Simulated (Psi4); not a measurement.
**TPSS/def2-TZVP (core potential) run of AgF (SMILES [F][Ag])**

Aim: the energy change on altering one bond length of AgF at TPSS/def2-TZVP (core potential), from 2 runs. 

Program for the calculation: Psi4 1.11.

**1. The system as given**

AgF has 2 atoms, charge 0, and is taken as a singlet. SMILES: `[F][Ag]`. Geometry: relaxed at PBE0-D4/def2-TZVP.

Bond lengths: F1–Ag2 1.986 Å.

**2. Energy and gradient at TPSS/def2-TZVP (core potential)**

calc.inp reads:

```
memory 1.6 GB

molecule {
  0 1
  F      0.860000    -0.334300     0.425600
  Ag    -0.830500     0.274100    -0.421500
  symmetry c1
}

set {
  basis def2-TZVP
  puream true
  e_convergence 1e-09
  d_convergence 1e-08
  scf_type pk
  dft_radial_points 99
  dft_spherical_points 590
}

e, wfn = gradient("tpss", return_wfn=True)
oeprop(wfn, "LOWDIN_CHARGES", "WIBERG_LOWDIN_INDICES", "DIPOLE")
print_variables()
```

On the command line:

```
$ psi4 calc.inp calc.out -n 1
```

calc.out:

```text
[...]
    !!!  WARNING: ECP capability is in beta. Please check occupations closely.  !!!
[...]
  Running in c1 symmetry.
[...]
  Nuclear repulsion =   45.555955651914481
[...]
  Multiplicity = 1
[...]
  Nalpha       = 14
  Nbeta        = 14
[...]
    Number of basis functions: 71
[...]
   @RKS iter   1:  -246.63982670257622   -3.21319e-01   9.59720e-03 ADIIS/DIIS
[...]
   @RKS iter  12:  -246.81194041956391   -3.97904e-12   1.48289e-09 DIIS
[...]
    Orbital Energies [Eh]
    ---------------------
    Doubly Occupied:
       1A    -24.300974     2A     -3.620366     3A     -2.245789
       4A     -2.241842     5A     -2.241842     6A     -0.967321
       7A     -0.349022     8A     -0.317302     9A     -0.317302
      10A     -0.298920    11A     -0.298920    12A     -0.241342
      13A     -0.239069    14A     -0.239069
[...]
  @RKS Final Energy:  -246.81194041956391
   => Energetics <=
    Nuclear Repulsion Energy =             45.5559556519144806
    One-Electron Energy =                -492.1448662468078510
    Two-Electron Energy =                 224.3355125251586344
    DFT Exchange-Correlation Energy =     -24.5585423498291675
    Empirical Dispersion Energy =           0.0000000000000000
    VV10 Nonlocal Energy =                  0.0000000000000000
    Total Energy =                       -246.8119404195639106
[...]
  -Total Gradient:
     Atom            X                  Y                   Z
    ------   -----------------  -----------------  -----------------
       1       -0.000000000017    -0.000000000026    -0.000835576069
       2        0.000000000017     0.000000000026     0.000821538353
[...]
 Multipole Moments:
 ------------------------------------------------------------------------------------
     Multipole            Electronic (a.u.)      Nuclear  (a.u.)        Total (a.u.)
 ------------------------------------------------------------------------------------
 L = 1.  Multiply by 2.5417464519 to convert [e a0] to [Debye]
 Dipole X            :          0.0000000           -0.0000000            0.0000000
 Dipole Y            :          0.0000000           -0.0000000            0.0000000
 Dipole Z            :        -20.0113096           17.9231738           -2.0881358
 Magnitude           :                                                    2.0881358
[...]
```

It took 17 s on 1 thread of AMD EPYC 7R43 (Zen 3), shared host; peak memory 0.73 GiB.

**3. The distorted shape, same level**

job.py reads:

```python
import psi4

psi4.set_memory(1600000000)
psi4.set_num_threads(1)
psi4.core.set_output_file('psi4.out', False)

molecule = psi4.geometry("""
0 1
F
Ag 1 2.2843
units angstrom
symmetry c1
no_reorient
no_com
""")

psi4.set_options({
    'puream': True,
    'e_convergence': 1e-09,
    'd_convergence': 1e-08,
    'scf_type': 'pk',
    'dft_radial_points': 99,
    'dft_spherical_points': 590,
})

E, wfn = psi4.gradient("tpss/def2-TZVP", return_wfn=True)
psi4.oeprop(wfn, "LOWDIN_CHARGES", "MULLIKEN_CHARGES", "QUADRUPOLE", title="TPSS")
print('gradient / Eh bohr^-1')
print(E.np.round(6))
print(f'energy = {wfn.energy():.10f} Eh')
```

On the command line:

```
$ python job.py
```

psi4.out, cut to the lines that bear on the results:

```text
[...]
  Running in c1 symmetry.
[...]
  Nuclear repulsion =   39.613580976478573
[...]
  Multiplicity = 1
[...]
  Nalpha       = 14
  Nbeta        = 14
[...]
    Number of basis functions: 71
[...]
   @RKS iter   1:  -246.60356379926398   -3.47029e-01   9.82249e-03 DIIS/ADIIS
[...]
   @RKS iter  13:  -246.79785894975197   -3.69482e-13   1.02355e-09 DIIS
[...]
  @RKS Final Energy:  -246.79785894975197
   => Energetics <=
    Nuclear Repulsion Energy =             39.6135809764785733
    One-Electron Energy =                -480.3709034086811016
    Two-Electron Energy =                 218.4917228855929352
    DFT Exchange-Correlation Energy =     -24.5322594031424082
    Empirical Dispersion Energy =           0.0000000000000000
    VV10 Nonlocal Energy =                  0.0000000000000000
    Total Energy =                       -246.7978589497519692
[...]
  -Total Gradient:
     Atom            X                  Y                   Z
    ------   -----------------  -----------------  -----------------
       1       -0.000000000041     0.000000000000    -0.039390140661
       2        0.000000000041    -0.000000000000     0.039407137879
[...]
 Multipole Moments:
 ------------------------------------------------------------------------------------
     Multipole            Electronic (a.u.)      Nuclear  (a.u.)        Total (a.u.)
 ------------------------------------------------------------------------------------
 L = 1.  Multiply by 2.5417464519 to convert [e a0] to [Debye]
 Dipole X            :          0.0000000            0.0000000            0.0000000
 Dipole Y            :          0.0000000            0.0000000            0.0000000
 Dipole Z            :         23.0877785          -20.6118026            2.4759758
 Magnitude           :                                                    2.4759758
 L = 2.  Multiply by 1.3450342976 to convert [e a0^2] to [Debye ang]
 Quadrupole XX       :        -17.0462790            0.0000000          -17.0462790
 Quadrupole XY       :          0.0000000            0.0000000            0.0000000
[...]
  Mulliken Charges: (a.u.)
   Center  Symbol    Alpha    Beta     Spin     Total
[...]
```

On the terminal:

```text
gradient / Eh bohr^-1
[[-0.        0.       -0.03939 ]
 [ 0.       -0.        0.039407]]
energy = -246.7978589498 Eh
```

Wall time 17 s (1 thread of AMD EPYC 7R43 (Zen 3), shared host); peak memory 0.71 GiB.

**4. Outcome**

Level: TPSS/def2-TZVP (core potential).

```
                                                          quantity          value
                                         first shape: total energy  -246.81194 Eh
                                        first shape: dipole moment         5.31 D
                                          first shape: HOMO energy       -6.51 eV
                                          first shape: LUMO energy       -3.94 eV
                                        first shape: HOMO–LUMO gap        2.56 eV
                             first shape: largest force on an atom     0.043 eV/Å
                                     distorted shape: total energy  -246.79786 Eh
                                    distorted shape: dipole moment         6.29 D
                                      distorted shape: HOMO energy       -6.14 eV
                                      distorted shape: LUMO energy       -4.36 eV
                                    distorted shape: HOMO–LUMO gap        1.78 eV
                         distorted shape: largest force on an atom     2.026 eV/Å
energy change with the F1–Ag2 bond stretched from 1.986 to 2.284 Å       0.383 eV
```

**Reading.** With the F1–Ag2 bond stretched from 1.986 to 2.284 Å the energy rises by 0.38 eV (37.0 kJ/mol). The first shape isn't relaxed at this level, so the change isn't measured from a minimum.
